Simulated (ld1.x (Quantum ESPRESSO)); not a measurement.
# Pseudopotential generation for Ni: PAW, PBEsol

Do these settings give a usable potential? It is generated, then checked for transferability, scattering, ghosts and hardness.

Method: ld1.x (Quantum ESPRESSO) 7.5, PBEsol, scalar-relativistic.

## (1) Starting point

The settings as typed:

* element: nickel (Ni, Z = 28)
* type: PAW
* frozen core: [Ne] 3s2
* valence charge: 16
* reference configuration: 3p6 3d8 4s2 4p0
* partial waves: 4s (bound): rcut 1.90, rcutus 2.15 bohr; 4s channel at 1 Ry: rcut 1.90, rcutus 2.15 bohr; 3p (bound): rcut 1.30, rcutus 1.65 bohr; 4p (bound, empty): rcut 1.30, rcutus 1.65 bohr; 3d (bound): rcut 0.55, rcutus 0.75 bohr; 3d channel at 4.15 Ry: rcut 0.55, rcutus 0.75 bohr; 4f channel at 0.3 Ry: rcut 1.85, rcutus 2.15 bohr; 4f channel at 2.5 Ry: rcut 1.85, rcutus 2.15 bohr
* local potential: all-electron potential smoothed inside 0.85 bohr (lloc = -2)
* core correction: not asked for
* augmentation charge: BESSEL, radius 0.60 bohr

The outer shells as boxes (Hund's rule for the drawing; the calculation is spin-unpolarised):

```
[Ne] core
3s [↑↓]
3p [↑↓][↑↓][↑↓]
3d [↑↓][↑↓][↑↓][↑ ][↑ ]
4s [↑↓]
4p [  ][  ][  ]
```

## (2) Generation

The input, Ni.in:

```
 &input
   title='Ni', zed=28., rel=1, dft='PBESOL', iswitch=3,
   config='[Ar] 3d8 4s2 4p0 4f-2',
   nld=4, rlderiv=2.35, eminld=-7.0, emaxld=5.0, deld=0.02
 /
 &inputp
   pseudotype=3, lpaw=.true., tm=.true., lloc=-2, rcloc=0.85,
   nlcc=.false.,
   which_augfun='BESSEL', rmatch_augfun=0.60,
   file_pseudopw='Ni.UPF', file_wfcaegen='ae.wfc', file_wfcncgen='nc.wfc', file_beta='beta', file_chi='chi', file_wfcusgen='us.wfc'
 /
8
4S  1  0   2.00   0.00  1.90  2.15  0.0
4S  1  0   0.00   1.00  1.90  2.15  0.0
3P  2  1   6.00   0.00  1.30  1.65  0.0
4P  3  1   0.00   0.00  1.30  1.65  0.0
3D  3  2   8.00   0.00  0.55  0.75  0.0
3D  3  2   0.00   4.15  0.55  0.75  0.0
4F  4  3  -2.00   0.30  1.85  2.15  0.0
4F  4  3  -2.00   2.50  1.85  2.15  0.0
 &test
   configts(1)='3p6 3d8 4s2 4p0'
 /
```

Started as:

```
$ ld1.x < Ni.in > Ni.out
```

Output in Ni.out (without the banner and most projector matrices):

```text
     Program LD1 v.7.5
     --------------------------- All-electron run ----------------------------

     Ni
     scalar relativistic calculation

     atomic number is 28.00
     dft =PBESOL   lsd =0 sic =0 latt =0  beta=0.20 tr2=1.0E-14
     Exchange-correlation= PBESOL
                           (   1   4  10   8   0   0   0)
     mesh =1195 r(mesh) =  98.77016 a.u. xmin = -7.00 dx = 0.01250
     1 Ry =  13.60569312 eV, c = 137.03599908

     n l     nl                  e(Ry)          e(Ha)          e(eV)
     1 0     1S 1( 2.00)      -603.0081      -301.5041     -8204.3437
     2 0     2S 1( 2.00)       -72.0919       -36.0459      -980.8602
     2 1     2P 1( 6.00)       -62.0452       -31.0226      -844.1684
     3 0     3S 1( 2.00)        -8.1420        -4.0710      -110.7772
     3 1     3P 1( 6.00)        -5.2371        -2.6186       -71.2545
     3 2     3D 1( 8.00)        -0.6542        -0.3271        -8.9004
     4 0     4S 1( 2.00)        -0.4162        -0.2081        -5.6621
     4 1     4P 1( 0.00)        -0.0876        -0.0438        -1.1922

     final scf error:  5.0E-15 reached in  39 iterations

     Etot =   -3038.473244 Ry,   -1519.236622 Ha,  -41340.534516 eV

     Ekin =    3080.334450 Ry,    1540.167225 Ha,   41910.085242 eV
     Encl =   -7295.645835 Ry,   -3647.822917 Ha,  -99262.318363 eV
     Eh   =    1300.641018 Ry,     650.320509 Ha,   17696.122551 eV
     Exc  =    -123.802877 Ry,     -61.901438 Ha,   -1684.423945 eV

     normalization and overlap integrals

     s(1S/1S) =  1.000000  <r> =   0.0541  <r2> =    0.0039  r(max) =   0.0353
     s(2S/2S) =  1.000000  <r> =   0.2451  <r2> =    0.0709  r(max) =   0.2055
     s(2P/2P) =  1.000000  <r> =   0.2154  <r2> =    0.0570  r(max) =   0.1641
     s(3S/3S) =  1.000000  <r> =   0.7406  <r2> =    0.6339  r(max) =   0.6410
     s(3P/3P) =  1.000000  <r> =   0.7790  <r2> =    0.7171  r(max) =   0.6491
     s(3D/3D) =  1.000000  <r> =   1.0113  <r2> =    1.3894  r(max) =   0.6252
     s(4S/4S) =  1.000000  <r> =   2.7945  <r2> =    9.1358  r(max) =   2.2374
     s(4P/4P) =  1.000000  <r> =   4.3319  <r2> =   22.9842  r(max) =   3.1355

     ------------------------ End of All-electron run ------------------------

     --------------------- Generating PAW atomic setup --------------------

      Generating local potential from pseudized AE potential:
      Matching radius rcloc =   0.8500
      Enforcing V''(0)=0 (lloc=-2)

      Local pseudo, rcloc= 0.855 Estimated cut-off energy=    42.93 Ry

      Computing core charge for PAW:

       r > 0.35 : true rho core
       r < 0.35 : rho core = a sin(br)/r    a=  59.57  b=   7.35

      Integrated core pseudo-charge :   5.76
      Wfc-us  4S rcutus= 2.155  Estimated cut-off energy=     9.46 Ry
      Wfc-us  4S rcutus= 2.155  Estimated cut-off energy=    12.05 Ry
      Wfc-us  3P rcutus= 1.637  Estimated cut-off energy=    32.61 Ry
      Wfc-us  4P rcutus= 1.637  Estimated cut-off energy=    61.84 Ry
      Wfc-us  3D rcutus= 0.754  Estimated cut-off energy=   197.17 Ry
      Wfc-us  3D rcutus= 0.754  Estimated cut-off energy=   214.68 Ry
      Wfc-us  4F rcutus= 2.155  Estimated cut-off energy=    29.85 Ry
      Wfc-us  4F rcutus= 2.155  Estimated cut-off energy=    31.75 Ry

     Required augmentation: BESSEL   radius:    0.600000
     Suggested rho cutoff for augmentation: 426.34 Ry

     Estimated PAW energy = -345.934789 Ryd

     The PAW screened D coefficients
     1.04302     1.18929     0.00000     0.00000     0.00000     0.00000
     0.00000     0.00000
     1.18929     1.36512     0.00000     0.00000     0.00000     0.00000
     0.00000     0.00000
     0.00000     0.00000    -3.84000     0.76040     0.00000     0.00000
     0.00000     0.00000
     0.00000     0.00000     0.76040     0.17794     0.00000     0.00000
     0.00000     0.00000
     0.00000     0.00000     0.00000     0.00000    -4.28376    -3.54122
     0.00000     0.00000
     0.00000     0.00000     0.00000     0.00000    -3.54122    -2.88629
     0.00000     0.00000
     0.00000     0.00000     0.00000     0.00000     0.00000     0.00000
    -0.00230    -0.00501
     0.00000     0.00000     0.00000     0.00000     0.00000     0.00000
    -0.00501     0.00171

     The PAW descreened D coefficients (US)
    -2.15658    -2.45047     0.00000     0.00000     0.00000     0.00000
     0.00000     0.00000
    -2.45047    -2.78251     0.00000     0.00000     0.00000     0.00000
     0.00000     0.00000
     0.00000     0.00000    19.21519    -3.33554     0.00000     0.00000
     0.00000     0.00000
     0.00000     0.00000    -3.33554    -5.02994     0.00000     0.00000
     0.00000     0.00000
     0.00000     0.00000     0.00000     0.00000    -1.14509    -0.69909
     0.00000     0.00000
     0.00000     0.00000     0.00000     0.00000    -0.69909    -0.27213
     0.00000     0.00000
     0.00000     0.00000     0.00000     0.00000     0.00000     0.00000
    -0.09277    -0.01604
     0.00000     0.00000     0.00000     0.00000     0.00000     0.00000
    -0.01604     0.12997

     ------------------- End of pseudopotential generation -------------------

     [... the all-electron block is printed once more ...]


     Computing logarithmic derivative in   2.33746
     Computing logarithmic derivative in   2.33746
     Computing the partial wave expansion
     R is outside the sphere for l=    0 j= 0.00
     R is outside the sphere for l=    0 j= 0.00
     R is outside the sphere for l=    1 j= 0.00
     R is outside the sphere for l=    1 j= 0.00
     R is outside the sphere for l=    2 j= 0.00
     R is outside the sphere for l=    2 j= 0.00
     R is outside the sphere for l=    3 j= 0.00
     R is outside the sphere for l=    3 j= 0.00

     ---------------------- Testing the pseudopotential ----------------------

     Ni
     scalar relativistic calculation

     atomic number is 28.00   valence charge is 16.00
     dft = SLA  PW   PSX  PSC   lsd =0 sic =0 latt =0  beta=0.20 tr2=1.0E-14
     mesh =1195 r(mesh) =  98.77016 xmin = -7.00 dx = 0.01250

     n l     nl             e AE (Ry)        e PS (Ry)    De AE-PS (Ry)
     2 1     3P   1( 6.00)       -5.23711       -5.23714        0.00003
     3 2     3D   1( 8.00)       -0.65417       -0.65418        0.00001
     1 0     4S   1( 2.00)       -0.41616       -0.41615       -0.00001
     3 1     4P   1( 0.00)       -0.08762       -0.08762       -0.00000

     eps = 4.9E-16  iter =  9

     Etot =   -3038.473244 Ry,   -1519.236622 Ha,  -41340.534516 eV
     Etotps =  -345.934623 Ry,    -172.967311 Ha,   -4706.680315 eV

     Ekin =     316.702565 Ry,     158.351283 Ha,    4308.957917 eV
     Encl =    -764.618596 Ry,    -382.309298 Ha,  -10403.165978 eV
     Ehrt =     225.784247 Ry,     112.892123 Ha,    3071.951172 eV
     Ecxc =    -123.802838 Ry,     -61.901419 Ha,   -1684.423427 eV

     ---------------------- End of pseudopotential test ----------------------
```

Wall time 3 s (1 thread of AMD EPYC 9R45, shared host). (Generation and the later configuration tests together.)

Partial waves on a coarse radial grid (AE all-electron, PS pseudo):

```tsv
r (bohr)	4p AE	4p PS	3d AE	3d PS
0.108	-0.0963	0.0412	0.1114	0.0280
0.215	-0.0504	0.1517	0.4045	0.1873
0.322	0.0568	0.3007	0.6837	0.4773
0.430	0.1368	0.4481	0.8705	0.7740
0.538	0.1680	0.5523	0.9613	0.9470
0.645	0.1590	0.5859	0.9805	0.9829
0.752	0.1243	0.5430	0.9555	0.9555
0.860	0.0747	0.4342	0.9055	0.9055
0.968	0.0187	0.2863	0.8437	0.8437
1.075	-0.0381	0.1320	0.7784	0.7784
1.182	-0.0932	-0.0049	0.7135	0.7135
1.290	-0.1456	-0.1113	0.6509	0.6509
1.398	-0.1939	-0.1856	0.5923	0.5923
1.505	-0.2374	-0.2367	0.5387	0.5387
1.612	-0.2767	-0.2767	0.4897	0.4897
1.720	-0.3120	-0.3120	0.4446	0.4446
1.828	-0.3433	-0.3433	0.4038	0.4038
1.935	-0.3706	-0.3706	0.3672	0.3672
2.042	-0.3945	-0.3945	0.3340	0.3340
2.150	-0.4153	-0.4153	0.3037	0.3037
2.258	-0.4331	-0.4331	0.2763	0.2763
2.365	-0.4481	-0.4481	0.2516	0.2516
2.472	-0.4605	-0.4605	0.2292	0.2292
2.580	-0.4706	-0.4706	0.2088	0.2088
2.688	-0.4786	-0.4786	0.1902	0.1902
2.795	-0.4846	-0.4846	0.1734	0.1734
```

## (3) Testing the new file in other configurations

The input, Ni.test.in:

```
 &input
   title='Ni', zed=28., rel=1, dft='PBESOL', iswitch=2,
   config='[Ar] 3d8 4s2 4p0 4f-2'
 /
 &test
   file_pseudo='Ni.UPF', nconf=8,
   configts(1)='3p6 3d8 4s2 4p0',
   configts(2)='3p6 3d8 4s1 4p0',
   configts(3)='3p6 3d8 4s0 4p0',
   configts(4)='3p6 3d7 4s0 4p0',
   configts(5)='3p6 3d8 4s1.5 4p0',
   configts(6)='3p5 3d8 4s2 4p0',
   configts(7)='3p6 3d7 4s2 4p1',
   configts(8)='3p6 3d8 4s1 4p1'
 /
```

Started as:

```
$ ld1.x < Ni.test.in > Ni.test.out
```

Ni.test.out, the pseudopotential blocks, each with the warnings that came before it:

```text
     ---------------------- Testing the pseudopotential ----------------------

     Ni
     scalar relativistic calculation

     atomic number is 28.00   valence charge is 16.00
     dft =SLA  PW   PSX  PSC   lsd =0 sic =0 latt =0  beta=0.20 tr2=1.0E-14
     mesh =1195 r(mesh) =  98.77016 xmin = -7.00 dx = 0.01250

     n l     nl             e AE (Ry)        e PS (Ry)    De AE-PS (Ry)
     2 1     3P   1( 6.00)       -5.23711       -5.23714        0.00003
     3 2     3D   1( 8.00)       -0.65417       -0.65418        0.00001
     1 0     4S   1( 2.00)       -0.41616       -0.41615       -0.00001
     3 1     4P   1( 0.00)       -0.08762       -0.08762       -0.00000

     eps = 4.8E-16  iter =  9

     Etot =   -3038.473244 Ry,   -1519.236622 Ha,  -41340.534517 eV
     Etotps =  -345.934622 Ry,    -172.967311 Ha,   -4706.680314 eV

     Ekin =     316.702565 Ry,     158.351283 Ha,    4308.957911 eV
     Encl =    -764.618596 Ry,    -382.309298 Ha,  -10403.165972 eV
     Ehrt =     225.784247 Ry,     112.892123 Ha,    3071.951173 eV
     Ecxc =    -123.802838 Ry,     -61.901419 Ha,   -1684.423427 eV

     ---------------------- End of pseudopotential test ----------------------

     ---------------------- Testing the pseudopotential ----------------------

     Ni
     scalar relativistic calculation

     atomic number is 28.00   valence charge is 16.00
     dft =SLA  PW   PSX  PSC   lsd =0 sic =0 latt =0  beta=0.20 tr2=1.0E-14
     mesh =1195 r(mesh) =  98.77016 xmin = -7.00 dx = 0.01250

     n l     nl             e AE (Ry)        e PS (Ry)    De AE-PS (Ry)
     2 1     3P   1( 6.00)       -5.90798       -5.94821        0.04024  !
     3 2     3D   1( 8.00)       -1.31961       -1.32810        0.00849  !
     1 0     4S   1( 1.00)       -0.96845       -0.94086       -0.02759  !
     3 1     4P   1( 0.00)       -0.55314       -0.55138       -0.00175

     eps = 5.1E-15  iter = 43

     Etot =   -3037.787020 Ry,   -1518.893510 Ha,  -41331.197968 eV
     Etotps =  -345.258363 Ry,    -172.629182 Ha,   -4697.479338 eV
     dEtot_ae =       0.686224 Ry
     dEtot_ps =       0.676259 Ry,   Delta E=       0.009964 Ry

     Ekin =     317.275133 Ry,     158.637566 Ha,    4316.748094 eV
     Encl =    -754.165719 Ry,    -377.082860 Ha,  -10260.947343 eV
     Ehrt =     215.205927 Ry,     107.602963 Ha,    2928.025796 eV
     Ecxc =    -123.573703 Ry,     -61.786852 Ha,   -1681.305885 eV

     ---------------------- End of pseudopotential test ----------------------

     Warning: n=2, l=1 expected 0 nodes, found 1
     ---------------------- Testing the pseudopotential ----------------------

     Ni
     scalar relativistic calculation

     atomic number is 28.00   valence charge is 16.00
     dft =SLA  PW   PSX  PSC   lsd =0 sic =0 latt =0  beta=0.20 tr2=1.0E-14
     mesh =1195 r(mesh) =  98.77016 xmin = -7.00 dx = 0.01250

     n l     nl             e AE (Ry)        e PS (Ry)    De AE-PS (Ry)
     2 1     3P   1( 6.00)       -6.68239       -6.76248        0.08010  !
     3 2     3D   1( 8.00)       -2.08291       -2.06903       -0.01388  !
     1 0     4S   1( 0.00)       -1.57641       -1.44800       -0.12841  !
     3 1     4P   1( 0.00)       -1.08772       -1.05713       -0.03059  !

     eps = 7.5E-16  iter = 37

     Etot =   -3036.518386 Ry,   -1518.259193 Ha,  -41313.937317 eV
     Etotps =  -344.059021 Ry,    -172.029510 Ha,   -4681.161453 eV
     dEtot_ae =       1.954858 Ry
     dEtot_ps =       1.875602 Ry,   Delta E=       0.079256 Ry

     Ekin =     318.899340 Ry,     159.449670 Ha,    4338.846564 eV
     Encl =    -743.446543 Ry,    -371.723272 Ha,  -10115.105519 eV
     Ehrt =     204.004246 Ry,     102.002123 Ha,    2775.619161 eV
     Ecxc =    -123.516064 Ry,     -61.758032 Ha,   -1680.521658 eV

     ---------------------- End of pseudopotential test ----------------------
```

5 tests gave no usable energy difference (3p6 3d7 4s0 4p0; 3p6 3d8 4s1.5 4p0; 3p5 3d8 4s2 4p0; 3p6 3d7 4s2 4p1; others); the test run stopped with "negative rho".

Energies count from the reference configuration 3p6 3d8 4s2 4p0; the error is all-electron less pseudo. A star marks tests that logged a warning.

| valence configuration | charge | ΔE all-electron (eV) | error AE − PS (meV) |
| --- | --- | --- | --- |
| 3p6 3d8 4s1 4p0 | +1 | 9.337 | +136 |
| 3p6 3d8 4s0 4p0 * | +2 | 26.597 | +1078 |

## (4) Logarithmic derivatives

Taken from the files of the generation run. The phase is arctan(r·u′/u) with u = r·R, unwrapped, with energies in Ry. A pole is an energy at which the radial function vanishes at the test radius. The pseudo phase is shifted by a multiple of π to meet the all-electron one at the reference energy. Levels narrower than the energy grid can be missing from the poles. Left out: p, f, where the overlap operator is not positive , so their phases aren't trusted. The last column is the largest difference on the grid between −1 and +1 Ry.

| channel | radius (bohr) | reference (Ry) | poles AE | poles PS | window around the reference with phases within 0.05 rad (Ry) | largest difference near zero (rad) |
| --- | --- | --- | --- | --- | --- | --- |
| s | 2.34 | -0.42 | 2.05 | 2.05 | the whole range | 0.000 |
| d | 2.34 | -0.65 | -0.50 | -0.50 | the whole range | 0.000 |

Phases (rad) along the scan:

```tsv
E (Ry)	d AE	d PS	s AE	s PS
-7.00	1.412	1.412	1.397	1.396
-6.48	1.406	1.406	1.389	1.388
-5.96	1.399	1.399	1.379	1.378
-5.44	1.392	1.392	1.368	1.367
-4.92	1.383	1.383	1.354	1.354
-4.40	1.372	1.372	1.338	1.338
-3.88	1.360	1.360	1.317	1.317
-3.36	1.345	1.345	1.290	1.290
-2.84	1.325	1.325	1.254	1.253
-2.32	1.299	1.299	1.199	1.199
-1.80	1.257	1.257	1.110	1.110
-1.28	1.167	1.167	0.936	0.936
-0.76	0.042	0.042	0.499	0.499
-0.24	-1.761	-1.761	-0.482	-0.481
0.28	-1.904	-1.904	-1.120	-1.120
0.80	-2.042	-2.042	-1.359	-1.359
1.32	-2.280	-2.280	-1.476	-1.476
1.84	-2.839	-2.838	-1.548	-1.548
2.36	-3.750	-3.750	-1.601	-1.601
2.88	-4.248	-4.248	-1.645	-1.646
3.40	-4.458	-4.457	-1.688	-1.689
3.92	-4.568	-4.568	-1.734	-1.736
4.44	-4.638	-4.638	-1.791	-1.797
4.96	-4.689	-4.689	-1.871	-1.885
```

## (5) Cutoff and ghost test in a Bessel basis

A separate test, outside the generator: the pseudo-atom's Hamiltonian at the reference potential is diagonalised in spherical Bessel functions j_l(qr) that vanish at 20 bohr, with q² up to the cutoff.

No cutoffs are read. The overlap operator is not positive in p, f (lowest eigenvalue -6.848), so the test is not defined there. Ghost test: ghost state, bound below the all-electron valence or empty levels of the same l: s at -119.6 eV (p, f not tested).

## (6) Outcome

| quantity | value |
| --- | --- |
| cutoffs | not determined |
| bound ghosts | s at -119.57 eV |
| largest test error (AE − PS) | +1078 meV, for 3p6 3d8 4s0 4p0 (this test logged a warning) (5 tests unsolved) |
| largest phase difference near zero energy, channels read | 0.000 rad |
| lowest eigenvalue of the overlap (Bessel basis) | -6.848 (p) |

What this shows: It has a bound ghost (s), a state that the atom doesn't have, and that rules the file out. The overlap operator is not positive definite in p, f, so a plane-wave run would break down once the basis is large enough. By total energies transferability is poor: the largest error is 1078 meV on 26.6 eV, for 3p6 3d8 4s0 4p0. The test run broke off, so later configurations gave nothing; the verdict rests on few tests. No cutoffs are read. Near zero energy the phases of the channels with partial waves that could be evaluated agree within 0.001 rad. All of this concerns the isolated atom, not yet a solid.
